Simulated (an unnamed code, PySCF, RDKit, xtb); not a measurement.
**WN2H3OF: ranking a sample of isomers**

Which of a sample of isomers of WN2H3OF is the most stable in the gas at 298.15 K, and what are its properties? The sample is small against all isomers, and the most stable one of this formula need not be in it. One structure proposed beforehand is put among the starts (marked given), to see whether the search confirms or beats it.

The funnel: GFN2-xTB relaxations, single points with a density functional, relaxations at PBE0-D4/def2-SVP, harmonic vibrations, and a last energy at a higher level. All values are calculated.

1 further run of the same task is left out (set aside as unsound or not needed).

**1. Drawing up candidates**

Isomers were drawn by moving bonds and hydrogen atoms under normal valences; this is a sample, not all of them. O–O, O–halogen and N–halogen bonds and N–N–N chains are not drawn. That gives 1 candidate.

```csv
label,SMILES,spin
c587,[NH]=[W](=[NH])([OH])[F],singlet
```

Candidates are built by distance geometry, with a force field where one applies, in up to four conformers (letters a to d). 6 more come from a given structure, shaken or with two atoms exchanged.

**2. Search with GFN2-xTB**

All 10 starts are relaxed the same way. One of them, c496 (given structure shaken), in full:

start.xyz reads:

```xyz
8
c496
F     -0.088619     1.129612    -1.966240
N     -0.586720     1.460044    -0.123481
N      2.132716     0.016118     0.063745
O     -0.847902    -1.200981    -1.102685
W      0.146654    -0.162546    -0.430936
H     -1.137203     1.669005     1.405594
H      2.820098     0.236272     1.130880
H     -0.786038    -2.102975     0.111862
```

Command:

```bash
xtb start.xyz --gfn 2 --opt
```

The log of the run (excerpt; [...] marks lines left out):

```text
* xtb version 6.7.1
[...]
          :  # basis functions                  29          :
[...]
          :  # electrons                        32          :
[...]
          :  Hamiltonian                  GFN2-xTB          :
[...]
          :  net charge                          0          :
          :  unpaired electrons                  0          :
[...]
   *** convergence criteria satisfied after 54 iterations ***
[...]
   *** GEOMETRY OPTIMIZATION CONVERGED AFTER 29 ITERATIONS ***
[...]
   *** convergence criteria satisfied after 4 iterations ***
[...]
         ::                     SUMMARY                     ::
         :::::::::::::::::::::::::::::::::::::::::::::::::::::
         :: total energy             -18.659262256754 Eh    ::
         :: gradient norm              0.000588775642 Eh/a0 ::
         :: HOMO-LUMO gap              2.522671999696 eV    ::
         ::.................................................::
         :: SCC energy               -18.766061342492 Eh    ::
         :: -> isotropic ES           -0.007839781121 Eh    ::
         :: -> anisotropic ES          0.008015073179 Eh    ::
         :: -> anisotropic XC          0.007090935355 Eh    ::
         :: -> dispersion             -0.004628135316 Eh    ::
         :: repulsion energy           0.106799085738 Eh    ::
         :: add. restraining           0.000000000000 Eh    ::
         :: total charge              -0.000000000000 e     ::
         :::::::::::::::::::::::::::::::::::::::::::::::::::::
[...]
        16        2.0000           -0.3499397              -9.5223 (HOMO)
        17                         -0.2572333              -6.9997 (LUMO)
[...]
     #   Z          covCN         q      C6AA      α(0)
     1   9          0.756    -0.312    12.461     4.169
     2   7          1.743    -0.491    34.005     8.630
     3   7          1.743    -0.491    34.003     8.630
     4   8          1.631    -0.447    21.798     6.302
     5  74          3.350     1.018   397.457    43.970
     6   1          0.860     0.195     1.133     1.667
     7   1          0.860     0.195     1.132     1.667
     8   1          0.805     0.332     0.632     1.248
[...]
     #   Z sym  total        # sym  WBO       # sym  WBO       # sym  WBO
 ---------------------------------------------------------------------------
     1   9      1.165 --     5      1.003
     2   7      3.300 --     5      2.199     6      0.879
     3   7      3.301 --     5      2.199     7      0.879
     4   8      2.283 --     5      1.266     8      0.833
     5  74      6.854 --     3      2.199     2      2.199     4      1.266
                             1      1.003
     6   1      0.962 --     2      0.879
     7   1      0.962 --     3      0.879
     8   1      0.890 --     4      0.833
 ---------------------------------------------------------------------------
[...]
molecular dipole:
                 x           y           z       tot (Debye)
 q only:       -0.315      -0.906       0.729
   full:       -0.715      -1.484      -0.204       4.220
molecular quadrupole (traceless):
[...]
          | TOTAL ENERGY              -18.659262256754 Eh   |
          | GRADIENT NORM               0.000588775642 Eh/α |
          | HOMO-LUMO GAP               2.522671999696 eV   |
           -------------------------------------------------
[...]
```

**3. Distinct minima at GFN2-xTB**

10 of the 10 relaxations converged; the search merged 8 into others by its test of bonds and energy. 2 distinct structures remain:

| label | start | SMILES after | spin | energy (kcal/mol) |
| --- | --- | --- | --- | --- |
| c366 | altered | [NH]=[W](=[NH])([OH])[F] | singlet | 0.0 |
| c648 | altered | [NH]=[W](=[NH])([OH])[F] | triplet | 48.8 |

GFN2-xTB has no spin polarisation, so it can't rank spin states and is rough for open shells.

**4. Second filter: single points**

A choice of the minima (the low ones first, few conformers of a pattern, up to a cap) and the lowest that fell apart get a single point at r2SCAN-D4/def2-SVP on the tight-binding geometry. The first, c366:

input.yaml reads:

```yaml
crystal:
  periodic: [false, false, false]
  atoms:
    - {symbol: F, position_ang: [1.103076, -0.322828, 1.905018]}
    - {symbol: "N", position_ang: [-1.093995, 1.202126, 0.556936]}
    - {symbol: "N", position_ang: [1.332078, 0.472913, -0.972795]}
    - {symbol: O, position_ang: [-0.588459, -1.726879, -0.108327]}
    - {symbol: W, position_ang: [0.153102, -0.050617, 0.269264]}
    - {symbol: H, position_ang: [-1.730258, 2.000829, 0.552188]}
    - {symbol: H, position_ang: [1.871823, 0.914545, -1.718854]}
    - {symbol: H, position_ang: [-1.047376, -2.490089, -0.483431]}
basis:
  gaussian:
    orbitals: def2-SVP
total_charge: 0
hamiltonian:
  xc: r2scan
  dispersion: d4
scf:
  lower_state_search: off
output: {orbitals: {seedname: orbitals}}
```

Command:

```bash
dft run input.yaml --threads 2 --pin off --max-ram 5220MiB --events-out events.jsonl --progress --plain --runs-dir runs
```

The log of the run (excerpt; [...] marks lines left out):

```text
Warning: RAYON_NUM_THREADS=2 ignored (pool sized by the plan → 2); use --threads N
Functional definition: r2SCAN
  name "r2SCAN"
[...]
1116 factors; their error is unknown
[...]
mean field -9613.26642799 eV, -353.2810251227 hartree, gradient 3.9e-6 eV, S^2 0.000000; 0 other end points of the search recorded, 0 dependent functions left out
reference -9613.26645113 eV, -353.2810259728 hartree; 24, 24 occupied and 79, 79 virtual orbitals, 1116 factors
Total energy: -9613.30813878 eV, -353.2825579660 hartree
Checks for a lower state left out: stability, starts, cluster_reference, orbital_swaps, neighbouring_geometries, increment
```

It took 2.4 s on 2 threads of Arm Neoverse V2, shared host.

Relative energies in kcal/mol, each column from its lowest structure that stays in one piece:

```
label                    SMILES     spin  GFN2-xTB  r2SCAN-D4/def2-SVP
 c366  [NH]=[W](=[NH])([OH])[F]  singlet       0.0                 0.0
 c648  [NH]=[W](=[NH])([OH])[F]  triplet      48.8                64.1
```

**5. Refinement at PBE0-D4/def2-SVP**

2 candidates are relaxed at PBE0-D4/def2-SVP (chosen among the lowest in one piece, with other spins of them). The first, c366:

input.yaml reads:

```yaml
crystal:
  periodic: [false, false, false]
  atoms:
    - {symbol: F, position_ang: [1.103076, -0.322828, 1.905018]}
    - {symbol: N, position_ang: [-1.093995, 1.202126, 0.556936]}
    - {symbol: "N", position_ang: [1.332078, 0.472913, -0.972795]}
    - {symbol: O, position_ang: [-0.588459, -1.726879, -0.108327]}
    - {symbol: W, position_ang: [0.153102, -0.050617, 0.269264]}
    - {symbol: H, position_ang: [-1.730258, 2.000829, 0.552188]}
    - {symbol: H, position_ang: [1.871823, 0.914545, -1.718854]}
    - {symbol: H, position_ang: [-1.047376, -2.490089, -0.483431]}
basis:
  gaussian: {orbitals: def2-SVP}
hamiltonian: {xc: pbe0, dispersion: d4}
scf: {lower_state_search: off}
relax: {f_tol: 0.003}
```

Command:

```bash
dft run input.yaml --threads 2 --pin off --max-ram 5220MiB --events-out events.jsonl --progress --plain --runs-dir runs
```

The log of the run (excerpt; [...] marks lines left out):

```text
Warning: RAYON_NUM_THREADS=2 ignored (pool sized by the plan → 2); use --threads N
[...]
Functional definition: PBE0
  name "PBE0"
[...]
1111 factors; integrals over basis functions are off by at most 3.3e-4 eV
[...]
mean field -9607.12885194 eV, -353.0554733629 hartree, gradient 5.0e-6 eV, S^2 0.000000; 0 other end points of the search recorded, 0 dependent functions left out
[...]
reference -9607.12890126 eV, -353.0554751756 hartree; 24, 24 occupied and 79, 79 virtual orbitals, 1111 factors
relax step   1: F+E_penalty+E_count = -9607.27888826 eV  Δ(F+E_penalty+E_count) = +0.000e0 eV  max|allowed force component| = 1.722e0 eV/Å  Δτ_max = 0.0000 Å  (17 SCF iters, accepted)
[...]
relax step   8: F+E_penalty+E_count = -9607.60690551 eV  Δ(F+E_penalty+E_count) = -2.170e-4 eV  max|allowed force component| = 6.087e-2 eV/Å  Δτ_max = 0.0163 Å  (23 SCF iters, accepted)
[...]
Total energy: -9607.64630571 eV, -353.0744894383 hartree
Atom 0 at     1.177964    -0.215280     1.965581 Å, force     0.000251    -0.000077     0.000377 eV/Å
Atom 1 at    -1.048870     1.158155     0.614321 Å, force    -0.000087     0.000010    -0.000034 eV/Å
Atom 2 at     1.179966     0.262594    -0.938659 Å, force    -0.000079    -0.000312     0.000353 eV/Å
Atom 3 at    -0.823452    -1.688338    -0.030680 Å, force    -0.000012     0.000454     0.000317 eV/Å
Atom 4 at     0.129173    -0.108347     0.405061 Å, force    -0.000058    -0.000180    -0.000461 eV/Å
Atom 5 at    -1.555333     2.020431     0.449026 Å, force    -0.000110     0.000130    -0.000005 eV/Å
Atom 6 at     1.528327     0.836287    -1.700111 Å, force     0.000005     0.000228    -0.000255 eV/Å
Atom 7 at    -0.587784    -2.265501    -0.764539 Å, force     0.000090    -0.000252    -0.000292 eV/Å
Dipole moment:    -0.066228     0.060799    -0.581574 e Å
Checks for a lower state left out: stability, starts, cluster_reference, orbital_swaps, neighbouring_geometries, increment
```

Wall time 72 s (2 threads of Arm Neoverse V2, shared host).

Energy change by step (eV): 0.0000, -0.1755, -0.2411, -0.2834, -0.3129, -0.2450, -0.3278, -0.3280, -0.3283, -0.3269, -0.3308, -0.3296, -0.3337, -0.3370, -0.3415, -0.3560, -0.3560, -0.3595, -0.3650, -0.3621, -0.3670, -0.3665, -0.3672, -0.3672, -0.3672, -0.3673, -0.3674, -0.3674, -0.3674.

After the run. Bond lengths: F1–W5 1.883 Å, N2–W5 1.742 Å, N3–W5 1.746 Å, O4–W5 1.896 Å, N2–H6 1.014 Å, N3–H7 1.015 Å, O4–H8 0.963 Å. Angles: F1–W5–N2 108.6°, F1–W5–N3 108.3°, F1–W5–O4 115.0°, N2–W5–N3 110.2°, N2–W5–O4 107.1°, N3–W5–O4 107.6°, W5–N2–H6 159.5°, W5–N3–H7 154.7°, W5–O4–H8 123.5°.

**6. After refinement**

```csv
label,spin,r2SCAN-D4/def2-SVP (kcal/mol),"PBE0-D4/def2-SVP, relaxed (kcal/mol)",time
c366,singlet,0.0,0.0,72 s
c648,triplet,64.1,60.0,2.2 min
```

c366: Bond lengths: F1–W5 1.883 Å, N2–W5 1.742 Å, N3–W5 1.746 Å, O4–W5 1.896 Å, N2–H6 1.014 Å, N3–H7 1.015 Å, O4–H8 0.963 Å. Angles: F1–W5–N2 108.6°, F1–W5–N3 108.3°, F1–W5–O4 115.0°, N2–W5–N3 110.2°, N2–W5–O4 107.1°, N3–W5–O4 107.6°, W5–N2–H6 159.5°, W5–N3–H7 154.7°, W5–O4–H8 123.5°.

c648: Bond lengths: F1–W5 1.896 Å, N2–W5 1.837 Å, N3–W5 1.800 Å, O4–W5 1.904 Å, N2–H6 1.020 Å, N3–H7 1.017 Å, O4–H8 0.961 Å. Angles: F1–W5–N2 100.5°, F1–W5–N3 140.2°, F1–W5–O4 92.2°, N2–W5–N3 93.3°, N2–W5–O4 136.8°, N3–W5–O4 102.8°, W5–N2–H6 147.3°, W5–N3–H7 156.3°, W5–O4–H8 127.2°.

**7. Are they minima? Harmonic frequencies**

The lowest few go on as finalists. Harmonic vibrations at PBE0-D4/def2-SVP test each finalist and give the zero-point energy and the thermal terms. The first, c366:

input.yaml reads:

```yaml
crystal:
  periodic: [false, false, false]
  atoms:
    - {symbol: F, position_ang: [1.177964, -0.215280, 1.965581]}
    - {symbol: "N", position_ang: [-1.048870, 1.158155, 0.614321]}
    - {symbol: "N", position_ang: [1.179966, 0.262594, -0.938659]}
    - {symbol: O, position_ang: [-0.823452, -1.688338, -0.030680]}
    - {symbol: W, position_ang: [0.129173, -0.108347, 0.405061]}
    - {symbol: H, position_ang: [-1.555333, 2.020431, 0.449026]}
    - {symbol: H, position_ang: [1.528327, 0.836287, -1.700111]}
    - {symbol: H, position_ang: [-0.587784, -2.265501, -0.764539]}
basis:
  gaussian: {orbitals: def2-SVP}
scf: {lower_state_search: off}
hamiltonian: {xc: {name: PBE0}, dispersion: d4}
phonons: {}
```

Command:

```bash
dft run input.yaml --threads 2 --pin off --max-ram 5220MiB --events-out events.jsonl --progress --plain --runs-dir runs
```

The log of the run (excerpt; [...] marks lines left out):

```text
Warning: RAYON_NUM_THREADS=2 ignored (pool sized by the plan → 2); use --threads N
[... 2 set-up lines as earlier in the session ...]
[...]
1112 factors; integrals over basis functions are off by at most 2.7e-4 eV
[...]
mean field -9607.49242064 eV, -353.0688342662 hartree, gradient 5.0e-6 eV, S^2 0.000000; 0 other end points of the search recorded, 0 dependent functions left out
[...]
reference -9607.49247106 eV, -353.0688361192 hartree; 24, 24 occupied and 79, 79 virtual orbitals, 1112 factors
[...]
1112 factors; integrals over basis functions are off by at most 2.7e-4 eV
mean field -9607.49240410 eV, -353.0688336586 hartree, gradient 2.6e-6 eV, S^2 0.000000; 0 other end points of the search recorded, 0 dependent functions left out
[...]
reference -9607.49245453 eV, -353.0688355118 hartree; 24, 24 occupied and 79, 79 virtual orbitals, 1112 factors
[...]
1112 factors; integrals over basis functions are off by at most 2.7e-4 eV
[...]
Atom 1 at    -1.048870     1.158155     0.614321 Å, force    -0.000302     0.000065    -0.000114 eV/Å
Atom 2 at     1.179966     0.262594    -0.938659 Å, force     0.000252    -0.000217    -0.000292 eV/Å
Atom 3 at    -0.823452    -1.688338    -0.030680 Å, force     0.000054     0.000531     0.000271 eV/Å
Atom 4 at     0.129173    -0.108347     0.405061 Å, force    -0.000150    -0.000317     0.000304 eV/Å
Atom 5 at    -1.555333     2.020431     0.449026 Å, force    -0.000121     0.000159    -0.000006 eV/Å
Atom 6 at     1.528327     0.836287    -1.700111 Å, force     0.000001     0.000216    -0.000247 eV/Å
Atom 7 at    -0.587784    -2.265501    -0.764539 Å, force     0.000063    -0.000250    -0.000277 eV/Å
Dipole moment:    -0.066228     0.060798    -0.581575 e Å
Vibrations: 182.93 226.38 239.02 254.25 279.78 327.96 436.80 575.01 614.73 659.08 689.22 728.42 750.11 1011.65 1054.62 3666.07 3685.74 3920.95 cm⁻¹, zero-point energy 1.196616 eV
Checks for a lower state left out: stability, starts, cluster_reference, orbital_swaps, neighbouring_geometries, increment
```

It took 1.7 min on 2 threads of Arm Neoverse V2, shared host.

**8. Zero-point energy and free-energy terms**

At 298.15 K and 1 atm, ideal gas, rigid rotor and harmonic oscillator:

```
label                    SMILES     spin  point group  lowest mode (cm⁻¹)  zero-point (kcal/mol)  G − E (kcal/mol)
 c366  [NH]=[W](=[NH])([OH])[F]  singlet           C1                 183                   27.6               7.4
 c648  [NH]=[W](=[NH])([OH])[F]  triplet           C1                 166                   26.1               4.9
```

Chiral structures get −RT ln 2 for their mirror image.

**9. Energies at the top level**

Single points at CCSD(T)/def2-SVP on the refined geometries decide the order.

c366, CCSD(T)/def2-SVP:

input.yaml, as its differences from that of step 7:

```diff
@@ -4,3 +4,3 @@
     - {symbol: F, position_ang: [1.177964, -0.215280, 1.965581]}
-    - {symbol: "N", position_ang: [-1.048870, 1.158155, 0.614321]}
+    - {symbol: N, position_ang: [-1.048870, 1.158155, 0.614321]}
     - {symbol: "N", position_ang: [1.179966, 0.262594, -0.938659]}
@@ -12,5 +12,6 @@
 basis:
-  gaussian: {orbitals: def2-SVP}
-scf: {lower_state_search: off}
-hamiltonian: {xc: {name: PBE0}, dispersion: d4}
-phonons: {}
+  gaussian:
+    orbitals: def2-SVP
+correlation:
+  method: ccsd_t
+  frozen_orbitals: {F: 1, "N": 1, W: 0, H: 0, O: 1}
```

Command:

```bash
dft run input.yaml --threads 2 --pin off --max-ram 5220MiB --events-out events.jsonl --progress --plain --runs-dir runs
```

The log of the run (excerpt; [...] marks lines left out):

```text
Warning: RAYON_NUM_THREADS=2 ignored (pool sized by the plan → 2); use --threads N
Functional definition: HF
  name "HF"
[...]
1014 factors; integrals over basis functions are off by at most 8.2e-4 eV
[...]
mean field -9556.17412578 eV, -351.1829217150 hartree, gradient 2.7e-6 eV, S^2 0.000000; 0 other end points of the search recorded, 0 dependent functions left out
4 core orbitals not correlated: weight in the atoms' cores, before any rotation towards them, 1.000 or more for the frozen orbitals, at most 0.000 for the correlated occupied ones
reference -9556.17412578 eV, -351.1829217150 hartree; 20, 20 occupied and 79, 79 virtual orbitals, 1014 factors
second order -29.92962461 eV of doubles, -0.00000000 eV of singles
cycle   1  -27.24989857 eV  change     2.7e0 eV  update   2.5e-1
[...]
cycle  10  -28.84831913 eV  change   -2.5e-5 eV  update   2.7e-5
perturbative correction -1.28187636 eV, -0.0471080875 hartree
Total energy: -9586.30432128 eV, -352.2901859765 hartree
```

Wall time 19 s (2 threads of Arm Neoverse V2, shared host); peak memory 0.56 GiB.

**10. c366 at MP2/def2-TZVPP**

input.yaml, as its differences from that of step 9:

```diff
@@ -4,3 +4,3 @@
     - {symbol: F, position_ang: [1.177964, -0.215280, 1.965581]}
-    - {symbol: N, position_ang: [-1.048870, 1.158155, 0.614321]}
+    - {symbol: "N", position_ang: [-1.048870, 1.158155, 0.614321]}
     - {symbol: "N", position_ang: [1.179966, 0.262594, -0.938659]}
@@ -13,5 +13,5 @@
   gaussian:
-    orbitals: def2-SVP
+    orbitals: def2-TZVPP
 correlation:
-  method: ccsd_t
+  method: mp2
   frozen_orbitals: {F: 1, "N": 1, W: 0, H: 0, O: 1}
```

Command:

```bash
dft run input.yaml --threads 2 --pin off --max-ram 5220MiB --events-out events.jsonl --progress --plain --runs-dir runs
```

The log of the run:

```text
Warning: RAYON_NUM_THREADS=2 ignored (pool sized by the plan → 2); use --threads N
[... 2 set-up lines as earlier in the session ...]
  exchange = exact_x
  correlation = 0
1423 factors; integrals over basis functions are off by at most 8.9e-4 eV
mean field evaluation 1: about -9555.9831 eV, gradient 7.8e1 eV
mean field evaluation 2: about -9556.1982 eV, gradient 7.8e1 eV
mean field evaluation 4: about -9566.5882 eV, gradient 1.1e1 eV
mean field evaluation 8: about -9566.8883 eV, gradient 1.1e0 eV
mean field evaluation 16: about -9566.8918 eV, gradient 7.3e-6 eV
mean field -9566.89182410 eV, -351.5767898634 hartree, gradient 7.3e-6 eV, S^2 0.000000; 0 other end points of the search recorded, 0 dependent functions left out
4 core orbitals not correlated: weight in the atoms' cores, before any rotation towards them, 1.000 or more for the frozen orbitals, at most 0.000 for the correlated occupied ones
reference -9566.89182410 eV, -351.5767898634 hartree; 20, 20 occupied and 198, 198 virtual orbitals, 1423 factors
second order -38.79512052 eV of doubles, -0.00000000 eV of singles
Total energy: -9605.68694462 eV, -353.0024842464 hartree
```

Run time: 5.4 s. Hardware: 2 threads of Arm Neoverse V2, shared host.

**11. c648 at CCSD(T)/def2-SVP**

input.yaml reads:

```yaml
crystal:
  periodic: [false, false, false]
  atoms:
    - {symbol: F, position_ang: [-1.475826, -1.560546, 0.866902]}
    - {symbol: N, position_ang: [-0.959630, 1.261320, 0.791501]}
    - {symbol: N, position_ang: [1.461632, 0.251151, 0.458409]}
    - {symbol: O, position_ang: [-0.099480, -1.231454, -1.477708]}
    - {symbol: W, position_ang: [-0.226021, -0.309486, 0.183194]}
    - {symbol: H, position_ang: [-1.317081, 2.187786, 0.560619]}
    - {symbol: H, position_ang: [2.365616, 0.292526, 0.923078]}
    - {symbol: H, position_ang: [0.250780, -0.891296, -2.305995]}
basis:
  gaussian: {orbitals: def2-SVP}
magnetization: {spin_polarized: true, initial_magnetization: 2}
correlation: {method: ccsd_t, frozen_orbitals: {F: 1, "N": 1, W: 0, H: 0, O: 1}}
scf: {omitted_lower_state_checks: [cluster_reference]}
```

Command:

```bash
dft run input.yaml --threads 2 --pin off --max-ram 5220MiB --events-out events.jsonl --progress --plain --runs-dir runs
```

The log of the run (excerpt; [...] marks lines left out):

```text
Warning: RAYON_NUM_THREADS=2 ignored (pool sized by the plan → 2); use --threads N
[... 2 set-up lines as earlier in the session ...]
[...]
1014 factors; integrals over basis functions are off by at most 7.0e-4 eV
[...]
mean field -9554.85455350 eV, -351.1344283283 hartree, gradient 8.2e-6 eV, S^2 2.289401; 7 other end points of the search recorded, 0 dependent functions left out
4 core orbitals not correlated: weight in the atoms' cores, before any rotation towards them, 1.000 or more for the frozen orbitals, at most 0.000 for the correlated occupied ones
reference -9554.85455350 eV, -351.1344283283 hartree; 21, 19 occupied and 78, 80 virtual orbitals, 1014 factors
second order -27.08525098 eV of doubles, -0.00000000 eV of singles
cycle   1  -26.02217712 eV  change     1.1e0 eV  update   2.2e-1
[...]
cycle  16  -27.59941110 eV  change   -1.0e-5 eV  update   1.5e-5
perturbative correction -1.10651549 eV, -0.0406636942 hartree
Total energy: -9583.56048009 eV, -352.1893516727 hartree
Checks for a lower state left out: cluster_reference
```

Wall time 99 s (2 threads of Arm Neoverse V2, shared host); peak memory 1.3 GiB.

(Part 1 of 2 ends here.)
